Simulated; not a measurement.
**AlClH₄Si with the probe Ag+: a probe moved round a molecule**

Aim: map the energy of AlClH₄Si (SMILES [AlH2][SiH2]Cl) with the probe Ag+ over two coordinates, and find its wells, ridges and stiffness.

Method: RKS B3LYP-D4/def2-SVP; program: unnamed code.

## Step 1: Where the work starts

SMILES `[AlH2][SiH2]Cl`, 7 atoms, charge 0, spin multiplicity 1.

Atoms are counted from 1 here; the program's logs count them from 0.

Bond lengths: Al1–Si2 2.461 Å, Al1–H4 1.601 Å, Al1–H5 1.603 Å, Si2–Cl3 2.116 Å, Si2–H6 1.506 Å, Si2–H7 1.508 Å. Angles: Si2–Al1–H4 117.2°, Si2–Al1–H5 122.1°, H4–Al1–H5 120.6°, Al1–Si2–Cl3 99.8°, Al1–Si2–H6 117.2°, Al1–Si2–H7 116.7°, Cl3–Si2–H6 107.3°, Cl3–Si2–H7 108.0°, H6–Si2–H7 107.0°.

Coordinates:

```mol
AlClH4Si
  3D, bonds by distance, orders not assigned

  7  6  0  0  0  0  0  0  0  0999 V2000
   -1.0446    0.4315   -0.8747 Al  0  0
    0.9128   -0.1556    0.4970 Si  0  0
    0.0551   -1.6481    1.7284 Cl  0  0
   -1.7429   -0.7511   -1.6981 H   0  0
   -1.6688    1.9081   -0.8783 H   0  0
    1.4624    0.9132    1.4052 H   0  0
    2.0873   -0.7660   -0.2252 H   0  0
  1  2  8  0
  1  4  8  0
  1  5  8  0
  2  3  8  0
  2  6  8  0
  2  7  8  0
M  END
```

This geometry comes from a loose relaxation at PBE in a small basis, which is not shown.

## Step 2: Relaxing the molecule

input.yaml reads:

```yaml
crystal:
  periodic: [false, false, false]
  atoms:
    - { symbol: Al, position_ang: [-1.044598, 0.431537, -0.874675] }
    - { symbol: Si, position_ang: [0.912777, -0.155618, 0.49702] }
    - { symbol: Cl, position_ang: [0.055124, -1.648136, 1.728357] }
    - { symbol: H, position_ang: [-1.742857, -0.751128, -1.698101] }
    - { symbol: H, position_ang: [-1.668833, 1.908144, -0.878345] }
    - { symbol: H, position_ang: [1.462383, 0.91316, 1.405247] }
    - { symbol: H, position_ang: [2.087304, -0.765959, -0.225203] }
basis:
  gaussian: { orbitals: def2-SVP }
hamiltonian:
  xc: { name: B3LYP }
  dispersion: d4
output:
  forces: true
relax:
  f_tol: 0.003
  max_steps: 120
```

Run with:

```console
dft run input.yaml --threads 1 --pin off --max-ram 2560MiB --backend cpu --events-out ev --progress --plain --runs-dir out
```

The log of the run:

```text
Warning: RAYON_NUM_THREADS=1 ignored (pool sized by the plan → 1); use --threads N
The last accepted step is kept in <dir> (removed where the run ends without a failure and the disk answers)
Engine: dft, x86_64-unknown-linux-gnu
Functional definition: B3LYP
  parameter a0 = 0.2
  parameter ax = 0.72
  parameter ac = 0.81
  exchange = (1 - a0 - ax)*slater_x + ax*b88_x + a0*exact_x
  correlation = (1 - ac)*vwn_rpa_c + ac*lyp_c
741 factors; integrals over basis functions are off by at most 1.6e-4 eV
mean field evaluation 1: about -27055.2135 eV, gradient 1.4e1 eV
mean field evaluation 2: about -27055.7010 eV, gradient 8.5e0 eV
mean field evaluation 4: about -27055.9241 eV, gradient 4.4e-1 eV
mean field evaluation 8: about -27055.9254 eV, gradient 1.7e-2 eV
mean field -27055.92541802 eV, -994.2869199473 hartree, gradient 1.9e-5 eV, S^2 0.000000; 0 other end points of the search recorded, 0 dependent functions left out
the calculation of the forces begins
reference -27055.92568305 eV, -994.2869296870 hartree; 24, 24 occupied and 50, 50 virtual orbitals, 741 factors
relax step   1: F+E_penalty+E_count = -27056.16570616 eV  Δ(F+E_penalty+E_count) = +0.000e0 eV  max|allowed force component| = 1.961e-1 eV/Å  Δτ_max = 0.0000 Å  (22 SCF iters, accepted)
these checks for a lower state are left out or cut short: starts, cluster_reference, orbital_swaps, neighbouring_geometries, increment
741 factors; integrals over basis functions are off by at most 1.5e-4 eV
mean field evaluation 16: about -27055.9320 eV, gradient 2.0e-3 eV
mean field -27055.93244053 eV, -994.2871780199 hartree, gradient 1.4e-5 eV, S^2 0.000000; 0 other end points of the search recorded, 0 dependent functions left out
the calculation of the forces begins
reference -27055.93270451 eV, -994.2871877209 hartree; 24, 24 occupied and 50, 50 virtual orbitals, 741 factors
relax step   2: F+E_penalty+E_count = -27056.17277372 eV  Δ(F+E_penalty+E_count) = -7.068e-3 eV  max|allowed force component| = 6.970e-2 eV/Å  Δτ_max = 0.0220 Å  (22 SCF iters, accepted)
these checks for a lower state are left out or cut short: starts, cluster_reference, orbital_swaps, neighbouring_geometries, increment
741 factors; integrals over basis functions are off by at most 1.5e-4 eV
mean field -27055.93314064 eV, -994.2872037482 hartree, gradient 2.2e-5 eV, S^2 0.000000; 0 other end points of the search recorded, 0 dependent functions left out
the calculation of the forces begins
reference -27055.93340445 eV, -994.2872134434 hartree; 24, 24 occupied and 50, 50 virtual orbitals, 741 factors
relax step   3: F+E_penalty+E_count = -27056.17338405 eV  Δ(F+E_penalty+E_count) = -6.103e-4 eV  max|allowed force component| = 1.986e-2 eV/Å  Δτ_max = 0.0137 Å  (20 SCF iters, accepted)
these checks for a lower state are left out or cut short: starts, cluster_reference, orbital_swaps, neighbouring_geometries, increment
741 factors; integrals over basis functions are off by at most 1.5e-4 eV
mean field -27055.93381271 eV, -994.2872284466 hartree, gradient 1.3e-5 eV, S^2 0.000000; 0 other end points of the search recorded, 0 dependent functions left out
the calculation of the forces begins
reference -27055.93407654 eV, -994.2872381420 hartree; 24, 24 occupied and 50, 50 virtual orbitals, 741 factors
relax step   4: F+E_penalty+E_count = -27056.17366160 eV  Δ(F+E_penalty+E_count) = -2.775e-4 eV  max|allowed force component| = 2.454e-2 eV/Å  Δτ_max = 0.0182 Å  (22 SCF iters, accepted)
these checks for a lower state are left out or cut short: starts, cluster_reference, orbital_swaps, neighbouring_geometries, increment
741 factors; integrals over basis functions are off by at most 1.5e-4 eV
mean field evaluation 32: about -27055.9329 eV, gradient 4.3e-1 eV
mean field -27055.93347350 eV, -994.2872159809 hartree, gradient 2.7e-5 eV, S^2 0.000000; 0 other end points of the search recorded, 0 dependent functions left out
the calculation of the forces begins
reference -27055.93373728 eV, -994.2872256746 hartree; 24, 24 occupied and 50, 50 virtual orbitals, 741 factors
relax step   5: F+E_penalty+E_count = -27056.17341354 eV  Δ(F+E_penalty+E_count) = +2.481e-4 eV  max|allowed force component| = 8.084e-2 eV/Å  Δτ_max = 0.0118 Å  (20 SCF iters, rejected (line search))
these checks for a lower state are left out or cut short: starts, cluster_reference, orbital_swaps, neighbouring_geometries, increment
741 factors; integrals over basis functions are off by at most 1.5e-4 eV
mean field -27055.93398976 eV, -994.2872349531 hartree, gradient 1.2e-5 eV, S^2 0.000000; 0 other end points of the search recorded, 0 dependent functions left out
the calculation of the forces begins
reference -27055.93425364 eV, -994.2872446503 hartree; 24, 24 occupied and 50, 50 virtual orbitals, 741 factors
relax step   6: F+E_penalty+E_count = -27056.17378996 eV  Δ(F+E_penalty+E_count) = -1.284e-4 eV  max|allowed force component| = 4.364e-3 eV/Å  Δτ_max = 0.0057 Å  (20 SCF iters, accepted)
these checks for a lower state are left out or cut short: starts, cluster_reference, orbital_swaps, neighbouring_geometries, increment
741 factors; integrals over basis functions are off by at most 1.5e-4 eV
mean field -27055.93452778 eV, -994.2872547248 hartree, gradient 1.6e-5 eV, S^2 0.000000; 0 other end points of the search recorded, 0 dependent functions left out
the calculation of the forces begins
reference -27055.93479141 eV, -994.2872644131 hartree; 24, 24 occupied and 50, 50 virtual orbitals, 741 factors
relax step   7: F+E_penalty+E_count = -27056.17422191 eV  Δ(F+E_penalty+E_count) = -4.319e-4 eV  max|allowed force component| = 1.355e-2 eV/Å  Δτ_max = 0.0423 Å  (21 SCF iters, accepted)
these checks for a lower state are left out or cut short: starts, cluster_reference, orbital_swaps, neighbouring_geometries, increment
741 factors; integrals over basis functions are off by at most 1.4e-4 eV
mean field -27055.93507367 eV, -994.2872747859 hartree, gradient 8.3e-5 eV, S^2 0.000000; 0 other end points of the search recorded, 0 dependent functions left out
the calculation of the forces begins
reference -27055.93533715 eV, -994.2872844686 hartree; 24, 24 occupied and 50, 50 virtual orbitals, 741 factors
relax step   8: F+E_penalty+E_count = -27056.17458259 eV  Δ(F+E_penalty+E_count) = -3.607e-4 eV  max|allowed force component| = 1.023e-1 eV/Å  Δτ_max = 0.1466 Å  (21 SCF iters, accepted)
these checks for a lower state are left out or cut short: starts, cluster_reference, orbital_swaps, neighbouring_geometries, increment
741 factors; integrals over basis functions are off by at most 1.4e-4 eV
mean field -27055.93573897 eV, -994.2872992351 hartree, gradient 1.5e-5 eV, S^2 0.000000; 0 other end points of the search recorded, 0 dependent functions left out
the calculation of the forces begins
reference -27055.93600208 eV, -994.2873089044 hartree; 24, 24 occupied and 50, 50 virtual orbitals, 741 factors
relax step   9: F+E_penalty+E_count = -27056.17568435 eV  Δ(F+E_penalty+E_count) = -1.102e-3 eV  max|allowed force component| = 5.720e-2 eV/Å  Δτ_max = 0.0283 Å  (22 SCF iters, accepted)
these checks for a lower state are left out or cut short: starts, cluster_reference, orbital_swaps, neighbouring_geometries, increment
741 factors; integrals over basis functions are off by at most 1.4e-4 eV
mean field -27055.93664979 eV, -994.2873327073 hartree, gradient 1.7e-5 eV, S^2 0.000000; 0 other end points of the search recorded, 0 dependent functions left out
the calculation of the forces begins
reference -27055.93691274 eV, -994.2873423704 hartree; 24, 24 occupied and 50, 50 virtual orbitals, 741 factors
relax step  10: F+E_penalty+E_count = -27056.17763472 eV  Δ(F+E_penalty+E_count) = -1.950e-3 eV  max|allowed force component| = 3.446e-2 eV/Å  Δτ_max = 0.0720 Å  (21 SCF iters, accepted)
these checks for a lower state are left out or cut short: starts, cluster_reference, orbital_swaps, neighbouring_geometries, increment
741 factors; integrals over basis functions are off by at most 1.2e-4 eV
mean field evaluation 64: about -27055.9362 eV, gradient 1.1e-1 eV
mean field -27055.93721379 eV, -994.2873534340 hartree, gradient 8.5e-6 eV, S^2 0.000000; 0 other end points of the search recorded, 0 dependent functions left out
the calculation of the forces begins
reference -27055.93747758 eV, -994.2873631280 hartree; 24, 24 occupied and 50, 50 virtual orbitals, 741 factors
relax step  11: F+E_penalty+E_count = -27056.17970936 eV  Δ(F+E_penalty+E_count) = -2.075e-3 eV  max|allowed force component| = 1.376e-1 eV/Å  Δτ_max = 0.1961 Å  (24 SCF iters, accepted)
these checks for a lower state are left out or cut short: starts, cluster_reference, orbital_swaps, neighbouring_geometries, increment
741 factors; integrals over basis functions are off by at most 1.2e-4 eV
mean field -27055.93817843 eV, -994.2873888837 hartree, gradient 2.4e-5 eV, S^2 0.000000; 0 other end points of the search recorded, 0 dependent functions left out
the calculation of the forces begins
reference -27055.93844166 eV, -994.2873985574 hartree; 24, 24 occupied and 50, 50 virtual orbitals, 741 factors
relax step  12: F+E_penalty+E_count = -27056.18194836 eV  Δ(F+E_penalty+E_count) = -2.239e-3 eV  max|allowed force component| = 1.084e-1 eV/Å  Δτ_max = 0.0562 Å  (21 SCF iters, accepted)
these checks for a lower state are left out or cut short: starts, cluster_reference, orbital_swaps, neighbouring_geometries, increment
741 factors; integrals over basis functions are off by at most 1.2e-4 eV
mean field -27055.93825250 eV, -994.2873916058 hartree, gradient 2.7e-5 eV, S^2 0.000000; 0 other end points of the search recorded, 0 dependent functions left out
the calculation of the forces begins
reference -27055.93851399 eV, -994.2874012154 hartree; 24, 24 occupied and 50, 50 virtual orbitals, 741 factors
relax step  13: F+E_penalty+E_count = -27056.18431847 eV  Δ(F+E_penalty+E_count) = -2.370e-3 eV  max|allowed force component| = 8.990e-2 eV/Å  Δτ_max = 0.0997 Å  (22 SCF iters, accepted)
these checks for a lower state are left out or cut short: starts, cluster_reference, orbital_swaps, neighbouring_geometries, increment
741 factors; integrals over basis functions are off by at most 1.5e-4 eV
mean field -27055.93753908 eV, -994.2873653882 hartree, gradient 8.7e-5 eV, S^2 0.000000; 0 other end points of the search recorded, 0 dependent functions left out
the calculation of the forces begins
reference -27055.93779861 eV, -994.2873749257 hartree; 24, 24 occupied and 50, 50 virtual orbitals, 741 factors
relax step  14: F+E_penalty+E_count = -27056.18662443 eV  Δ(F+E_penalty+E_count) = -2.306e-3 eV  max|allowed force component| = 8.791e-2 eV/Å  Δτ_max = 0.1390 Å  (21 SCF iters, accepted)
these checks for a lower state are left out or cut short: starts, cluster_reference, orbital_swaps, neighbouring_geometries, increment
741 factors; integrals over basis functions are off by at most 1.6e-4 eV
mean field -27055.94060727 eV, -994.2874781421 hartree, gradient 2.7e-5 eV, S^2 0.000000; 0 other end points of the search recorded, 0 dependent functions left out
the calculation of the forces begins
reference -27055.94086502 eV, -994.2874876142 hartree; 24, 24 occupied and 50, 50 virtual orbitals, 741 factors
relax step  15: F+E_penalty+E_count = -27056.19410694 eV  Δ(F+E_penalty+E_count) = -7.483e-3 eV  max|allowed force component| = 1.826e-1 eV/Å  Δτ_max = 0.1951 Å  (23 SCF iters, accepted)
these checks for a lower state are left out or cut short: starts, cluster_reference, orbital_swaps, neighbouring_geometries, increment
741 factors; integrals over basis functions are off by at most 2.8e-4 eV
mean field evaluation 96: about -27055.9601 eV, gradient 3.7e-4 eV
mean field -27055.96012104 eV, -994.2881952597 hartree, gradient 8.7e-6 eV, S^2 0.000000; 0 other end points of the search recorded, 0 dependent functions left out
the calculation of the forces begins
reference -27055.96037835 eV, -994.2882047156 hartree; 24, 24 occupied and 50, 50 virtual orbitals, 741 factors
relax step  16: F+E_penalty+E_count = -27056.21806109 eV  Δ(F+E_penalty+E_count) = -2.395e-2 eV  max|allowed force component| = 3.424e-1 eV/Å  Δτ_max = 0.1957 Å  (25 SCF iters, accepted)
these checks for a lower state are left out or cut short: starts, cluster_reference, orbital_swaps, neighbouring_geometries, increment
741 factors; integrals over basis functions are off by at most 4.2e-4 eV
mean field -27055.95510210 eV, -994.2880108170 hartree, gradient 2.2e-5 eV, S^2 0.000000; 0 other end points of the search recorded, 0 dependent functions left out
the calculation of the forces begins
reference -27055.95535547 eV, -994.2880201281 hartree; 24, 24 occupied and 50, 50 virtual orbitals, 741 factors
relax step  17: F+E_penalty+E_count = -27056.21717772 eV  Δ(F+E_penalty+E_count) = +8.834e-4 eV  max|allowed force component| = 4.708e-1 eV/Å  Δτ_max = 0.1953 Å  (25 SCF iters, rejected (line search))
these checks for a lower state are left out or cut short: starts, cluster_reference, orbital_swaps, neighbouring_geometries, increment
741 factors; integrals over basis functions are off by at most 3.1e-4 eV
mean field -27055.97937808 eV, -994.2889029431 hartree, gradient 8.1e-5 eV, S^2 0.000000; 0 other end points of the search recorded, 0 dependent functions left out
the calculation of the forces begins
reference -27055.97963391 eV, -994.2889123446 hartree; 24, 24 occupied and 50, 50 virtual orbitals, 741 factors
relax step  18: F+E_penalty+E_count = -27056.23768491 eV  Δ(F+E_penalty+E_count) = -1.962e-2 eV  max|allowed force component| = 1.828e-1 eV/Å  Δτ_max = 0.0977 Å  (22 SCF iters, accepted)
these checks for a lower state are left out or cut short: starts, cluster_reference, orbital_swaps, neighbouring_geometries, increment
741 factors; integrals over basis functions are off by at most 3.8e-4 eV
mean field -27055.98244449 eV, -994.2890156313 hartree, gradient 8.3e-5 eV, S^2 0.000000; 0 other end points of the search recorded, 0 dependent functions left out
the calculation of the forces begins
reference -27055.98269842 eV, -994.2890249631 hartree; 24, 24 occupied and 50, 50 virtual orbitals, 741 factors
relax step  19: F+E_penalty+E_count = -27056.24314633 eV  Δ(F+E_penalty+E_count) = -5.461e-3 eV  max|allowed force component| = 1.713e-1 eV/Å  Δτ_max = 0.0955 Å  (23 SCF iters, accepted)
these checks for a lower state are left out or cut short: starts, cluster_reference, orbital_swaps, neighbouring_geometries, increment
741 factors; integrals over basis functions are off by at most 3.6e-4 eV
mean field -27055.98673222 eV, -994.2891732025 hartree, gradient 1.1e-5 eV, S^2 0.000000; 0 other end points of the search recorded, 0 dependent functions left out
the calculation of the forces begins
reference -27055.98698627 eV, -994.2891825389 hartree; 24, 24 occupied and 50, 50 virtual orbitals, 741 factors
relax step  20: F+E_penalty+E_count = -27056.24710024 eV  Δ(F+E_penalty+E_count) = -3.954e-3 eV  max|allowed force component| = 4.124e-2 eV/Å  Δτ_max = 0.0365 Å  (23 SCF iters, accepted)
these checks for a lower state are left out or cut short: starts, cluster_reference, orbital_swaps, neighbouring_geometries, increment
741 factors; integrals over basis functions are off by at most 3.6e-4 eV
mean field evaluation 128: about -27055.9875 eV, gradient 6.4e-6 eV
mean field -27055.98750892 eV, -994.2892017458 hartree, gradient 6.4e-6 eV, S^2 0.000000; 0 other end points of the search recorded, 0 dependent functions left out
the calculation of the forces begins
reference -27055.98776325 eV, -994.2892110923 hartree; 24, 24 occupied and 50, 50 virtual orbitals, 741 factors
relax step  21: F+E_penalty+E_count = -27056.24761556 eV  Δ(F+E_penalty+E_count) = -5.153e-4 eV  max|allowed force component| = 2.708e-2 eV/Å  Δτ_max = 0.0157 Å  (25 SCF iters, accepted)
these checks for a lower state are left out or cut short: starts, cluster_reference, orbital_swaps, neighbouring_geometries, increment
741 factors; integrals over basis functions are off by at most 3.6e-4 eV
mean field -27055.98753080 eV, -994.2892025499 hartree, gradient 1.9e-5 eV, S^2 0.000000; 0 other end points of the search recorded, 0 dependent functions left out
the calculation of the forces begins
reference -27055.98778503 eV, -994.2892118925 hartree; 24, 24 occupied and 50, 50 virtual orbitals, 741 factors
relax step  22: F+E_penalty+E_count = -27056.24776144 eV  Δ(F+E_penalty+E_count) = -1.459e-4 eV  max|allowed force component| = 3.053e-3 eV/Å  Δτ_max = 0.0053 Å  (21 SCF iters, accepted)
these checks for a lower state are left out or cut short: starts, cluster_reference, orbital_swaps, neighbouring_geometries, increment
741 factors; integrals over basis functions are off by at most 3.6e-4 eV
mean field -27055.98753258 eV, -994.2892026154 hartree, gradient 2.1e-5 eV, S^2 0.000000; 0 other end points of the search recorded, 0 dependent functions left out
the calculation of the forces begins
reference -27055.98778681 eV, -994.2892119580 hartree; 24, 24 occupied and 50, 50 virtual orbitals, 741 factors
relax step  23: F+E_penalty+E_count = -27056.24776294 eV  Δ(F+E_penalty+E_count) = -1.504e-6 eV  max|allowed force component| = 8.262e-4 eV/Å  Δτ_max = 0.0006 Å  (16 SCF iters, accepted)
741 factors; integrals over basis functions are off by at most 3.6e-4 eV
mean field -27055.98753258 eV, -994.2892026154 hartree, gradient 2.1e-5 eV, S^2 0.000000; 1 other end points of the search recorded, 0 dependent functions left out
the calculation of the forces begins
reference -27055.98778681 eV, -994.2892119580 hartree; 24, 24 occupied and 50, 50 virtual orbitals, 741 factors
Total energy: -27056.24801717 eV, -994.2987752473 hartree
Atom 0 at    -1.060642     0.278196    -0.722220 Å, force    -0.000151    -0.000387    -0.000016 eV/Å
Atom 1 at     1.144197     0.046758     0.241192 Å, force    -0.000022     0.000826     0.000465 eV/Å
Atom 2 at    -0.526370    -1.049229     1.310317 Å, force    -0.000025    -0.000017     0.000007 eV/Å
Atom 3 at    -1.448847    -0.733546    -1.870470 Å, force    -0.000133     0.000106    -0.000205 eV/Å
Atom 4 at    -1.910694     1.529938    -0.271315 Å, force     0.000000     0.000200     0.000104 eV/Å
Atom 5 at     1.734842     0.897198     1.317200 Å, force    -0.000213    -0.000123    -0.000319 eV/Å
Atom 6 at     2.128814    -1.037314    -0.050402 Å, force     0.000544    -0.000605    -0.000037 eV/Å
Dipole moment:     0.294506     0.115162    -0.077866 e Å
```

It took 31 s on 1 thread of INTEL XEON PLATINUM 8581C at 2.30GHz (Emerald Rapids), shared host; peak memory 0.16 GiB.

Step by step:

```csv
step,energy from step 1 (eV),largest force component (eV/Å)
1,0.0000,0.1961
2,-0.0071,0.0697
3,-0.0077,0.0199
4,-0.0080,0.0245
5,-0.0077,0.0808
6,-0.0081,0.0044
7,-0.0085,0.0135
8,-0.0089,0.1023
9,-0.0100,0.0572
10,-0.0119,0.0345
11,-0.0140,0.1376
12,-0.0162,0.1084
13,-0.0186,0.0899
14,-0.0209,0.0879
15,-0.0284,0.1826
16,-0.0524,0.3424
17,-0.0515,0.4708
18,-0.0720,0.1828
19,-0.0774,0.1713
20,-0.0814,0.0412
21,-0.0819,0.0271
22,-0.0821,0.0031
23,-0.0821,0.0008
```

Close pairs (by a distance rule), those that changed most:

```csv
bond,before (Å),after (Å),change (Å)
Al1–Cl3,3.509,2.486,-1.023
Si2–Cl3,2.116,2.266,+0.150
Al1–Si2,2.461,2.417,-0.044
Al1–H5,1.603,1.579,-0.024
Al1–H4,1.601,1.579,-0.022
Si2–H7,1.508,1.493,-0.015
Si2–H6,1.506,1.493,-0.013
```

## Step 3: The part Ag+ alone, at the geometry typed

input.yaml reads:

```yaml
crystal:
  periodic: [false, false, false]
  atoms:
    - { symbol: Ag, position_ang: [0.0, 0.0, 0.0] }
total_charge: 1
basis:
  gaussian: { orbitals: def2-SVP }
hamiltonian:
  xc: { name: B3LYP }
```

Run with:

```console
dft run input.yaml --threads 1 --pin off --max-ram 2560MiB --backend cpu --events-out ev --progress --plain --runs-dir out
```

The log of the run:

```text
Warning: RAYON_NUM_THREADS=1 ignored (pool sized by the plan → 1); use --threads N
Engine: dft, x86_64-unknown-linux-gnu
Functional definition: B3LYP
  parameter a0 = 0.2
  parameter ax = 0.72
  parameter ac = 0.81
  exchange = (1 - a0 - ax)*slater_x + ax*b88_x + a0*exact_x
  correlation = (1 - ac)*vwn_rpa_c + ac*lyp_c
309 factors; their error is unknown
mean field evaluation 1: about -3985.4693 eV, gradient 5.0e1 eV
mean field evaluation 2: about -3981.6488 eV, gradient 7.6e1 eV
mean field evaluation 4: about -3991.8526 eV, gradient 3.8e-1 eV
mean field evaluation 8: about -3991.9394 eV, gradient 5.7e-4 eV
mean field -3991.93938873 eV, -146.7010667022 hartree, gradient 4.4e-5 eV, S^2 0.000000; 0 other end points of the search recorded, 0 dependent functions left out
reference -3991.93949425 eV, -146.7010705799 hartree; 9, 9 occupied and 22, 22 virtual orbitals, 309 factors
Total energy: -3991.93949425 eV, -146.7010705799 hartree
```

Wall time 0.28 s (1 thread of INTEL XEON PLATINUM 8581C at 2.30GHz (Emerald Rapids), shared host); peak memory 0.092 GiB.

(Continued in part 2 of 2.)
